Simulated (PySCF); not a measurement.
# ZrBr2(OMe)2: geometry, NMR shifts and electronic excitations

What NMR shifts and electronic excitations should ZrBr2(OMe)2 (`C[O][Zr]([Br])([Br])[O]C`) show?

The runs use PySCF 2.14.0, with density-fitted response routines of our own; the level of theory stands in each step. All values are computed, except where a source is named. Atoms count from 0, in the outputs and in this text.

## 1. The molecule as given

13 atoms, charge 0, multiplicity 1; geometry from: GFN2-xTB. The atoms were then displaced at random by about 0.03 Å, so the start is not that level's minimum.

Bonds of the start (Å): Zr0–Br1 2.47, Zr0–Br2 2.39, Zr0–O3 1.92, Zr0–O8 1.79, O3–C4 1.32, C4–H5 1.14, C4–H6 1.08, C4–H7 1.15, O8–C9 1.41, C9–H10 1.09, C9–H11 1.08, C9–H12 1.06.

## 2. Optimising the geometry at PBE0-D3(BJ)/def2-SVP

What the job is given:

```
{"job": {"xc": "PBE0", "basis": "def2-SVP", "d3": "d3bj", "grid": 1, "maxiter": 40, "shake": 0.03, "kind": "geom"}, "charge": 0, "multiplicity": 1}
Zr    -0.031000    -0.076190    -0.036540
Br     0.042450     0.030540     2.431510
Br     2.251860    -0.034420    -0.728410
O     -0.706530     1.622270    -0.618870
C     -0.163390     2.774290    -0.272830
H     -0.073330     2.884030     0.854270
H     -0.706240     3.651740    -0.590460
H      0.897400     2.865680    -0.716850
O     -0.839320    -1.607260    -0.483500
C     -0.259040    -2.804840    -0.031600
H      0.783980    -2.878190    -0.347180
H     -0.765940    -3.662310    -0.451730
H     -0.400270    -2.817430     1.014390
```

The run is started by

```bash
OMP_NUM_THREADS=1 python probes_run.py task.json out
```

One launch serves the whole session: the jobs run in the order shown.

Log:

```text
step   0  E = -5424.21413789  max force = 0.079839
step   1  E = -5424.24218691  max force = 0.030730
step   2  E = -5424.24560226  max force = 0.015502
step   3  E = -5424.24867826  max force = 0.008543
step   4  E = -5424.25116734  max force = 0.020024
step   5  E = -5424.25460510  max force = 0.035884
step   6  E = -5424.25980271  max force = 0.033456
step   7  E = -5424.26324131  max force = 0.015618
step   8  E = -5424.26440324  max force = 0.010065
step   9  E = -5424.26529404  max force = 0.003595
step  10  E = -5424.26556872  max force = 0.002445
step  11  E = -5424.26566229  max force = 0.001599
step  12  E = -5424.26575274  max force = 0.001703
step  13  E = -5424.26577216  max force = 0.002000
step  14  E = -5424.26568340  max force = 0.003382
step  15  E = -5424.26559282  max force = 0.002851
step  16  E = -5424.26564910  max force = 0.001279
step  17  E = -5424.26566973  max force = 0.001187
step  18  E = -5424.26568067  max force = 0.000988
step  19  E = -5424.26568381  max force = 0.000863
step  20  E = -5424.26568494  max force = 0.000798
step  21  E = -5424.26568537  max force = 0.000766
step  22  E = -5424.26568555  max force = 0.000751
step  23  E = -5424.26568563  max force = 0.000743
step  24  E = -5424.26568567  max force = 0.000740
step  25  E = -5424.26568569  max force = 0.000737
step  26  E = -5424.26568571  max force = 0.000735
step  27  E = -5424.26568573  max force = 0.000733
step  28  E = -5424.26568575  max force = 0.000730
step  29  E = -5424.26568577  max force = 0.000728
step  30  E = -5424.26568579  max force = 0.000726
step  31  E = -5424.26568581  max force = 0.000724
step  32  E = -5424.26568583  max force = 0.000722
step  33  E = -5424.26568585  max force = 0.000719
step  34  E = -5424.26568587  max force = 0.000717
step  35  E = -5424.26568588  max force = 0.000715
step  36  E = -5424.26568590  max force = 0.000713
step  37  E = -5424.26568591  max force = 0.000710
step  38  E = -5424.26568593  max force = 0.000708
step  39  E = -5424.26568594  max force = 0.000706
step  40  E = -5424.26568596  max force = 0.000704
optimisation not converged
```

Wall time 31 min (1 thread of AMD EPYC, shared host); peak memory 0.98 GiB.

Along the way: (not every step is listed) (the energy doesn't fall at every step)

| step | energy from step 0 (eV) | largest force component (eV/Å) |
| --- | --- | --- |
| 0 | 0.0000 | 4.1055 |
| 1 | -0.7633 | 1.5802 |
| 2 | -0.8562 | 0.7971 |
| 3 | -0.9399 | 0.4393 |
| 4 | -1.0076 | 1.0297 |
| 5 | -1.1012 | 1.8452 |
| 6 | -1.2426 | 1.7204 |
| 7 | -1.3362 | 0.8031 |
| 8 | -1.3678 | 0.5176 |
| 10 | -1.3995 | 0.1257 |
| 12 | -1.4045 | 0.0876 |
| 14 | -1.4026 | 0.1739 |
| 16 | -1.4017 | 0.0658 |
| 18 | -1.4026 | 0.0508 |
| 20 | -1.4027 | 0.0410 |
| 22 | -1.4027 | 0.0386 |
| 24 | -1.4027 | 0.0381 |
| 26 | -1.4027 | 0.0378 |
| 28 | -1.4027 | 0.0375 |
| 30 | -1.4027 | 0.0373 |
| 32 | -1.4027 | 0.0371 |
| 34 | -1.4027 | 0.0369 |
| 35 | -1.4027 | 0.0368 |
| 36 | -1.4027 | 0.0367 |
| 37 | -1.4027 | 0.0365 |
| 38 | -1.4027 | 0.0364 |
| 39 | -1.4027 | 0.0363 |
| 40 | -1.4027 | 0.0362 |

Distances of close pairs at the start and the end, largest changes first:

| bond | before (Å) | after (Å) | change (Å) |
| --- | --- | --- | --- |
| Zr0–C9 | 2.738 | 3.274 | +0.536 |
| Zr0–C4 | 2.863 | 3.272 | +0.409 |
| Zr0–Br2 | 2.386 | 2.513 | +0.128 |
| Zr0–O8 | 1.788 | 1.891 | +0.103 |
| O3–C4 | 1.320 | 1.387 | +0.068 |
| Zr0–Br1 | 2.471 | 2.525 | +0.054 |
| C4–H7 | 1.154 | 1.103 | -0.051 |
| C9–H12 | 1.056 | 1.102 | +0.047 |

The next job starts from the end point, and lists it.

The optimisation stopped before it met its thresholds, so this geometry is not quite a stationary point, and what follows inherits that.

| at the end point | value |
| --- | --- |
| rotational constants (GHz, main isotopes) | 0.714, 0.506, 0.456 |
| dipole moment (D) | 4.26 |

## 3. NMR shieldings: PBE0/def2-TZVP+pcSseg-1

What the job is given:

```
{"job": {"kind": "nmr", "xc": "PBE0", "basis": {"default": "pcSseg-1", "Zr": "def2-TZVP"}}, "charge": 0, "multiplicity": 1}
Zr     0.897295     0.053149     0.868790
Br     0.771162     0.218541     3.385624
Br     3.261598     0.029217     0.016635
O      0.066186     1.562887     0.096151
C     -0.542361     2.603729    -0.590410
H     -0.785415     3.426315     0.101973
H     -1.474363     2.262963    -1.070870
H      0.132067     2.991439    -1.372079
O      0.065728    -1.539753     0.279035
C     -0.478319    -2.677157    -0.302325
H      0.269769    -3.177506    -0.939832
H     -1.349725    -2.419018    -0.926715
H     -0.802992    -3.386895     0.476223
```

With the program's defaults for keys left out, this is: GIAO PBE0/pcSseg-1 Zr:def2-TZVP NMR shielding, scalar relativity only through core potentials, gas phase.

Log:

```text
coarse grid: 58424 points
cycle   1  E = -5423.1500508692  dE = -6.183e+00  |g| = 2.575e+00  |ddm| = 5.442e+00
cycle   2  E = -5421.5822362422  dE =  1.568e+00  |g| = 3.441e+00  |ddm| = 5.804e+00
cycle   3  E = -5424.3571963030  dE = -2.775e+00  |g| = 8.107e-01  |ddm| = 4.629e+00
cycle   4  E = -5424.3348873606  dE =  2.231e-02  |g| = 8.751e-01  |ddm| = 9.866e-01
cycle   5  E = -5424.4847414816  dE = -1.499e-01  |g| = 1.195e-01  |ddm| = 5.205e-01
cycle   6  E = -5424.4881011764  dE = -3.360e-03  |g| = 3.331e-02  |ddm| = 1.174e-01
cycle   7  E = -5424.4882985254  dE = -1.973e-04  |g| = 6.158e-03  |ddm| = 2.359e-02
cycle   8  E = -5424.4883073152  dE = -8.790e-06  |g| = 1.477e-03  |ddm| = 6.866e-03
final grid: 117616 points
cycle   9  E = -5424.4882154676  dE =  9.904e-07  |g| = 2.887e-03  |ddm| = 2.729e-03
cycle  10  E = -5424.4882104256  dE =  5.042e-06  |g| = 5.951e-03  |ddm| = 4.671e-03
cycle  11  E = -5424.4882170018  dE = -6.576e-06  |g| = 2.405e-04  |ddm| = 3.164e-03
cycle  12  E = -5424.4882170129  dE = -1.112e-08  |g| = 2.844e-05  |ddm| = 1.965e-04
cycle  13  E = -5424.4882170131  dE = -1.764e-10  |g| = 1.778e-05  |ddm| = 4.554e-05
converged SCF energy = -5424.4882170131

GIAO shielding tensors (ppm)
atom      isotropic    diamagn.    paramagn.     s11        s22        s33       span
  0 Zr         nan         nan         nan        nan        nan        nan        nan
  1 Br    1935.512    3126.331   -1190.818   1214.352   1720.424   2871.761   1657.409
  2 Br    1913.769    3126.456   -1212.687   1203.046   1657.167   2881.096   1678.050
  3 O       83.941     402.720    -318.779    -47.224     31.067    267.980    315.204
  4 C      118.785     240.725    -121.940     84.495     88.248    183.613     99.118
  5 H       27.071      26.391       0.680     23.541     24.990     32.682      9.141
  6 H       27.016      28.632      -1.616     23.599     24.939     32.509      8.910
  7 H       27.000      27.221      -0.221     23.526     25.125     32.350      8.824
  8 O       85.698     402.761    -317.062    -40.385     26.212    271.268    311.653
  9 C      118.785     240.509    -121.724     84.408     88.284    183.664     99.256
 10 H       26.969      27.106      -0.137     23.502     25.157     32.248      8.745
 11 H       27.034      28.579      -1.544     23.599     24.935     32.568      8.969
 12 H       27.096      26.400       0.695     23.562     24.989     32.737      9.174
```

It took 2.1 min on 1 thread of AMD EPYC, shared host; peak memory 1.3 GiB.

The references, computed at this level on geometries of the same kind, shield at (ppm): 1H TMS 31.27, 13C TMS 184.4, 17O H2O 334.6, 79Br HBr 2584. Their shielding less the atom's gives the shift. The references are single molecules in the gas phase, so shifts against H2O, NH3, PH3, H3PO4 or CFCl3 are not on the usual liquid scales and can be off by tens of ppm. Atoms listed in one row are averaged.

| atoms | environment | σ (ppm) | δ (ppm) |
| --- | --- | --- | --- |
| C4, C9 | carbon bonded to O, 3 H | 118.8 | 65.6 |
| H5, H6, H7, H10, H11, H12 | hydrogen on a carbon bonded to O | 27.03 | 4.24 |
| Br1, Br2 | bromine bonded to Zr | 1925 | 660 |
| O3, O8 | oxygen bonded to C, Zr | 84.8 | 249.7 |

Atoms past Kr carry core potentials, so their printed shieldings have no meaning and are left out of the table.

Charges from the same density, by scheme (e):

| atoms | Mulliken | ESP fit |
| --- | --- | --- |
| Zr0 | 1.40 | 0.53 |
| Br1, Br2 | -0.40 | -0.23 |
| O3, O8 | -0.67 | -0.15 |
| C4, C9 | 0.00 | -0.21 |

Mayer bond orders: Zr0–Br1 0.99, Zr0–Br2 1.01, Zr0–O3 1.05, Zr0–O8 1.05, O3–C4 0.89, O8–C9 0.89.

With diffuse functions Mulliken charges and Mayer bond orders lose their meaning; the other schemes are steadier.

Orbitals, density, ELF and potential are computed afterwards from the orbital file.

Frontier orbitals at PBE0/def2-TZVP+pcSseg-1, with the share of their density that lies nearest to each atom:

| orbital | energy (eV) | lies on |
| --- | --- | --- |
| HOMO | -8.16 | Br1, Br2 about 45 % each |
| LUMO | -1.39 | Zr0 68 %; Br1, Br2 about 12 % each |

ELF in a plane through or near 7 of the atoms.

Ten even steps from '0' (0.00) to '9' (1.00):
```
0000000000000000000000000000
0000000000000000000000000000
0000000000000000000000000000
0000000000000000000000000000
0000000011000000000100000000
0000001999700000069981000000
0000003999910000199992000000
0000002899300000039982000000
0000135225233003324215410000
0000257348786116878338740000
0000134257473223736526630000
0000000048835775388400000000
0000000024218338125200000000
0000000000003663000000000000
0000000000000000000000000000
0000000000001221100000000000
0000000000001111000000000000
0000000000000000000000000000
0000000000000000000000000000
0000000000000000000000000000
```
The map spans 12.1 Å across and 11.0 Å up, centred on the molecule. Atoms in the plane (x, y in Å): Zr0 (0.0, -1.2), O3 (1.6, -0.2), C4 (2.6, 0.7), H6 (2.3, 1.7), O8 (-1.5, -0.2), C9 (-2.6, 0.7), H11 (-2.3, 1.7).

log10 of the density (e/Å³) in the same plane.

Ten even steps from '0' (-4.0) to '9' (1.6):
```
0000000000000000000000000000
0000000000000000000000000000
0000000000000000000000000000
0000000000000000000000000000
0000001222210000122221000000
0000123444321001234443210000
0001234666532112346664321000
0012345776543223456775432100
0012456886655444566886543100
0013456777876556787776543100
0012345668986666898665442100
0001233456777887776543321000
0000112345567777655432110000
0000000133456776543320000000
0000000122345555432210000000
0000000012344444432100000000
0000000001233444321000000000
0000000000122333211000000000
0000000000011111100000000000
0000000000000000000000000000
```
The map spans 12.1 Å across and 11.0 Å up, centred on the molecule. Atoms in the plane (x, y in Å): Zr0 (0.0, -1.2), O3 (1.6, -0.2), C4 (2.6, 0.7), H6 (2.3, 1.7), O8 (-1.5, -0.2), C9 (-2.6, 0.7), H11 (-2.3, 1.7).

On the surface of density 0.002 e/bohr³ the electrostatic potential runs from -0.69 V near Br1 to 1.67 V near Zr0.

## 4. Excited states and response: PBE0/def2-SVPD

Settings changed since step 3:

```diff
@@ -1,2 +1,2 @@
-{"job": {"kind": "nmr", "xc": "PBE0", "basis": {"default": "pcSseg-1", "Zr": "def2-TZVP"}}, "charge": 0, "multiplicity": 1}
+{"job": {"kind": "uv", "xc": "PBE0", "basis": "def2-SVPD", "ip": true, "nstates": 10}, "charge": 0, "multiplicity": 1}
 Zr     0.897295     0.053149     0.868790
```

Method: TDDFT PBE0/def2-SVPD, vertical, gas phase, core orbitals frozen in the response.

Log:

```text
coarse grid: 58424 points
cycle   1  E = -5423.0906480367  dE = -6.851e+00  |g| = 2.154e+00  |ddm| = 8.229e+00
cycle   2  E = -5421.6212832890  dE =  1.469e+00  |g| = 3.159e+00  |ddm| = 9.747e+00
cycle   3  E = -5424.1542546782  dE = -2.533e+00  |g| = 6.913e-01  |ddm| = 8.201e+00
cycle   4  E = -5424.1576262174  dE = -3.372e-03  |g| = 7.364e-01  |ddm| = 2.033e+00
cycle   5  E = -5424.2681363511  dE = -1.105e-01  |g| = 9.802e-02  |ddm| = 7.483e-01
cycle   6  E = -5424.2706924612  dE = -2.556e-03  |g| = 2.888e-02  |ddm| = 2.340e-01
cycle   7  E = -5424.2708527699  dE = -1.603e-04  |g| = 3.206e-03  |ddm| = 3.699e-02
cycle   8  E = -5424.2708547597  dE = -1.990e-06  |g| = 1.340e-03  |ddm| = 9.859e-03
final grid: 117616 points
cycle   9  E = -5424.2707178441  dE =  8.231e-07  |g| = 2.514e-03  |ddm| = 7.975e-03
cycle  10  E = -5424.2707136192  dE =  4.225e-06  |g| = 5.179e-03  |ddm| = 8.062e-03
cycle  11  E = -5424.2707191729  dE = -5.554e-06  |g| = 2.441e-04  |ddm| = 5.055e-03
cycle  12  E = -5424.2707191861  dE = -1.325e-08  |g| = 4.623e-05  |ddm| = 4.536e-04
cycle  13  E = -5424.2707191866  dE = -4.538e-10  |g| = 8.661e-06  |ddm| = 6.540e-05
converged SCF energy = -5424.2707191866

Static polarisability (au): isotropic 123.228, principal 120.810 121.844 127.029

Singlet excitations
state   eV       nm        f      main configurations
  1   5.3893    230.1   0.00001   H-1->L 0.99
  2   5.5116    225.0   0.00180   H-2->L 0.95
  3   5.5601    223.0   0.04904   H->L 0.82, H-2->L+1 0.11
  4   5.8267    212.8   0.00598   H->L+1 0.95
  5   5.8626    211.5   0.00155   H-3->L 0.52, H-1->L+1 0.43
  6   6.0131    206.2   0.01412   H-2->L+1 0.45, H-4->L 0.41
  7   6.0992    203.3   0.02198   H-4->L 0.45, H-2->L+1 0.12, H-1->L+1 0.09
  8   6.1098    202.9   0.00430   H-5->L 0.72, H-1->L+2 0.19
  9   6.1392    202.0   0.02014   H->L+2 0.31, H-3->L 0.23, H-1->L+1 0.16
 10   6.2226    199.2   0.00009   H-3->L+1 0.77, H-2->L+2 0.11, H->L+4 0.09

Triplet excitations (Tamm-Dancoff, eV): 5.0746 5.2728 5.3558 5.4377
Vertical ionisation energy (delta-SCF) = 9.9127 eV
Vertical electron affinity (delta-SCF) = -0.0826 eV
```

It took 14 min on 1 thread of AMD EPYC, shared host; peak memory 1.4 GiB.

Frontier orbitals and where they lie:

| orbital | eV | atoms |
| --- | --- | --- |
| HOMO−3 | -8.71 | Br2 42 %, Br1 35 %, Zr0 12 % |
| HOMO−2 | -8.37 | Br2 46 %, Br1 26 %, O3 9 % |
| HOMO−1 | -8.25 | Br1 50 %, Br2 26 %, O8 7 % |
| HOMO | -8.18 | Br1 48 %, Br2 41 % |
| LUMO | -1.46 | Zr0 67 %, Br2 13 %, Br1 13 % |
| LUMO+1 | -1.03 | Zr0 66 %, Br2 8 %, O3 8 % |
| LUMO+2 | -0.72 | Zr0 61 %, Br2 11 %, Br1 10 % |

With each of the 10 states as a Gaussian band of 0.4 eV half-width at 1/e, the curve within the window shown has maxima at 210 nm (ε 3,200) L/(mol cm). Beyond the last state computed it falls off for lack of states. The curve at chosen wavelengths:

```tsv
nm	ε (L/mol/cm)
190	813
193	1316
195	1692
198	2245
201	2705
204	3016
206	3137
209	3213
212	3199
214	3156
217	3051
220	2893
223	2671
225	2486
228	2163
231	1805
234	1443
236	1214
239	904
242	646
244	505
247	339
250	220
253	138
255	100
258	59
```

Leading natural transition orbitals of singlet state 3: the hole lies on Br1, Br2 about 42 % each; the particle on Zr0 67 %; Br1, Br2 about 12 % each.

Leading natural transition orbitals of singlet state 1: the hole lies on Br1 52 %; Br2 29 %; O3, O8 about 7 % each; the particle on Zr0 66 %; Br1, Br2 about 12 % each.

Further results of this job:

| property | computed |
| --- | --- |
| dipole moment (D) | 4.12 |
| polarisability (Å³) | 18.26 |
| HOMO–LUMO gap (eV) | 6.72 |
| −ε(HOMO) (eV) | 8.18 |

## 5. Shielding tensors: KT2/def2-TZVP+pcSseg-1

Settings changed since step 4:

```diff
@@ -1,2 +1,2 @@
-{"job": {"kind": "uv", "xc": "PBE0", "basis": "def2-SVPD", "ip": true, "nstates": 10}, "charge": 0, "multiplicity": 1}
+{"job": {"kind": "nmr", "xc": "KT2", "basis": {"default": "pcSseg-1", "Zr": "def2-TZVP"}, "pop": false}, "charge": 0, "multiplicity": 1}
 Zr     0.897295     0.053149     0.868790
```

Method: GIAO KT2/pcSseg-1 Zr:def2-TZVP NMR shielding, scalar relativity only through core potentials, gas phase.

Log:

```text
coarse grid: 58424 points
cycle   1  E = -5443.4630928160  dE = -2.314e+00  |g| = 4.829e+00  |ddm| = 5.784e+00
cycle   2  E = -5387.8053126978  dE =  5.566e+01  |g| = 9.395e+00  |ddm| = 3.467e+01
cycle   3  E = -5446.8705324971  dE = -5.907e+01  |g| = 2.848e+00  |ddm| = 3.433e+01
cycle   4  E = -5441.4835461742  dE =  5.387e+00  |g| = 5.690e+00  |ddm| = 4.223e+00
cycle   5  E = -5448.4113367961  dE = -6.928e+00  |g| = 7.067e-01  |ddm| = 3.157e+00
cycle   6  E = -5448.4503275970  dE = -3.899e-02  |g| = 6.866e-01  |ddm| = 1.473e+00
cycle   7  E = -5448.5451251642  dE = -9.480e-02  |g| = 1.496e-01  |ddm| = 5.928e-01
cycle   8  E = -5448.5504477803  dE = -5.323e-03  |g| = 6.813e-02  |ddm| = 1.796e-01
cycle   9  E = -5448.5512032026  dE = -7.554e-04  |g| = 3.474e-02  |ddm| = 7.335e-02
cycle  10  E = -5448.5513774414  dE = -1.742e-04  |g| = 2.307e-02  |ddm| = 3.232e-02
cycle  11  E = -5448.5514891811  dE = -1.117e-04  |g| = 4.541e-03  |ddm| = 1.857e-02
cycle  12  E = -5448.5514937560  dE = -4.575e-06  |g| = 1.844e-03  |ddm| = 5.512e-03
final grid: 117616 points
cycle  13  E = -5448.5513191902  dE =  1.693e-06  |g| = 3.554e-03  |ddm| = 4.427e-03
cycle  14  E = -5448.5513057082  dE =  1.348e-05  |g| = 8.729e-03  |ddm| = 8.490e-03
cycle  15  E = -5448.5513211109  dE = -1.540e-05  |g| = 1.738e-03  |ddm| = 6.209e-03
cycle  16  E = -5448.5513218655  dE = -7.546e-07  |g| = 1.342e-04  |ddm| = 1.388e-03
cycle  17  E = -5448.5513218699  dE = -4.448e-09  |g| = 4.679e-05  |ddm| = 1.698e-04
cycle  18  E = -5448.5513218703  dE = -4.056e-10  |g| = 1.945e-05  |ddm| = 4.639e-05
converged SCF energy = -5448.5513218703

GIAO shielding tensors (ppm)
atom      isotropic    diamagn.    paramagn.     s11        s22        s33       span
  0 Zr         nan         nan         nan        nan        nan        nan        nan
  1 Br    1840.713    3130.035   -1289.322   1107.747   1636.023   2778.368   1670.621
  2 Br    1822.729    3130.201   -1307.472   1106.023   1572.018   2790.145   1684.122
  3 O       67.660     402.237    -334.577    -52.388     22.057    233.311    285.698
  4 C      115.266     242.604    -127.338     79.584     83.570    182.643    103.059
  5 H       26.795      26.403       0.391     23.497     24.631     32.255      8.758
  6 H       26.729      29.172      -2.443     23.548     24.563     32.076      8.528
  7 H       26.721      27.415      -0.693     23.485     24.745     31.934      8.448
  8 O       69.350     402.265    -332.916    -45.797     16.700    237.145    282.943
  9 C      115.258     242.381    -127.123     79.470     83.603    182.703    103.233
 10 H       26.689      27.272      -0.583     23.460     24.770     31.836      8.375
 11 H       26.749      29.118      -2.369     23.548     24.561     32.137      8.589
 12 H       26.820      26.431       0.389     23.518     24.632     32.309      8.792
```

It took 2.5 min on 1 thread of AMD EPYC, shared host; peak memory 1.1 GiB.

This run: δ C4 68.0, Br1 745, O3 262.2, H5 4.43 ppm (means over like atoms).

## 6. Side by side: NMR shifts

Shifts (ppm), means over like atoms, with basis size and wall time:

| run | C4 | H5 | Br1 | O3 | functions | time |
| --- | --- | --- | --- | --- | --- | --- |
| PBE0/def2-TZVP+pcSseg-1 | 65.6 | 4.24 | 660 | 249.7 | 220 | 2.1 min |
| KT2/def2-TZVP+pcSseg-1 | 68.0 | 4.43 | 745 | 262.2 | 220 | 2.5 min |

## 7. Outcome

| quantity | value |
| --- | --- |
| rotational constants (main isotopes) | 0.71, 0.51, 0.46 GHz |
| 13C shifts against TMS (PBE0/def2-TZVP+pcSseg-1, means over atoms taken as alike) | 65.6 ppm |
| 1H shifts against TMS (PBE0/def2-TZVP+pcSseg-1, means over atoms taken as alike) | 4.24 ppm |
| 79Br shifts against HBr (PBE0/def2-TZVP+pcSseg-1, means over atoms taken as alike) | 660 ppm |
| 17O shifts against H2O (PBE0/def2-TZVP+pcSseg-1, means over atoms taken as alike) | 249.7 ppm |
| surface potential, least and greatest | -0.69 V and 1.67 V |
| lowest singlet (PBE0/def2-SVPD) | 5.39 eV (230 nm), f = 0.000 |
| brightest single state of those computed | state 3, 5.56 eV, f = 0.049 |
| lowest triplet | 5.07 eV |
| vertical ionisation energy (ΔSCF) | 9.91 eV |
| vertical electron affinity (ΔSCF) | -0.08 eV (unbound: the value hangs on the basis) |
| range of the shift of Br1 | 660 to 745 ppm |

The start was shaken at random, so part of the energy gained undoes that. Over 40 steps the energy fell by 1.403 eV; of the close pairs, Zr0–C9 changed most, 2.738 to 3.274 Å. No frequency check was run at this level, so the end point may be a saddle. At PBE0/def2-TZVP+pcSseg-1: The widest tensor belongs to Br1, Br2: span 1668 ppm, with a paramagnetic part of -1202 ppm. By nearest atom (PBE0/def2-TZVP+pcSseg-1), the HOMO sits on Br1, Br2 about 45 % each and the LUMO on Zr0 68 %; Br1, Br2 about 12 % each. The first singlet state (HOMO−1→LUMO 0.99) lies at 5.39 eV and is dark; of the 10 states computed, the strongest absorption comes from state 3 at 5.56 eV. The lowest triplet lies 0.31 eV below the lowest singlet (triplets in Tamm-Dancoff, singlets in full TDDFT). ΔSCF puts the ionisation energy at 9.91 eV, 1.73 eV above −ε(HOMO). In ppm, Br1 (with its like atoms) moves most: its shift spreads over 85 ppm, from 660 (PBE0/def2-TZVP+pcSseg-1) to 745 (KT2/def2-TZVP+pcSseg-1). Spin-orbit coupling is left out, which matters for shieldings and couplings at and beside the heavy atoms.
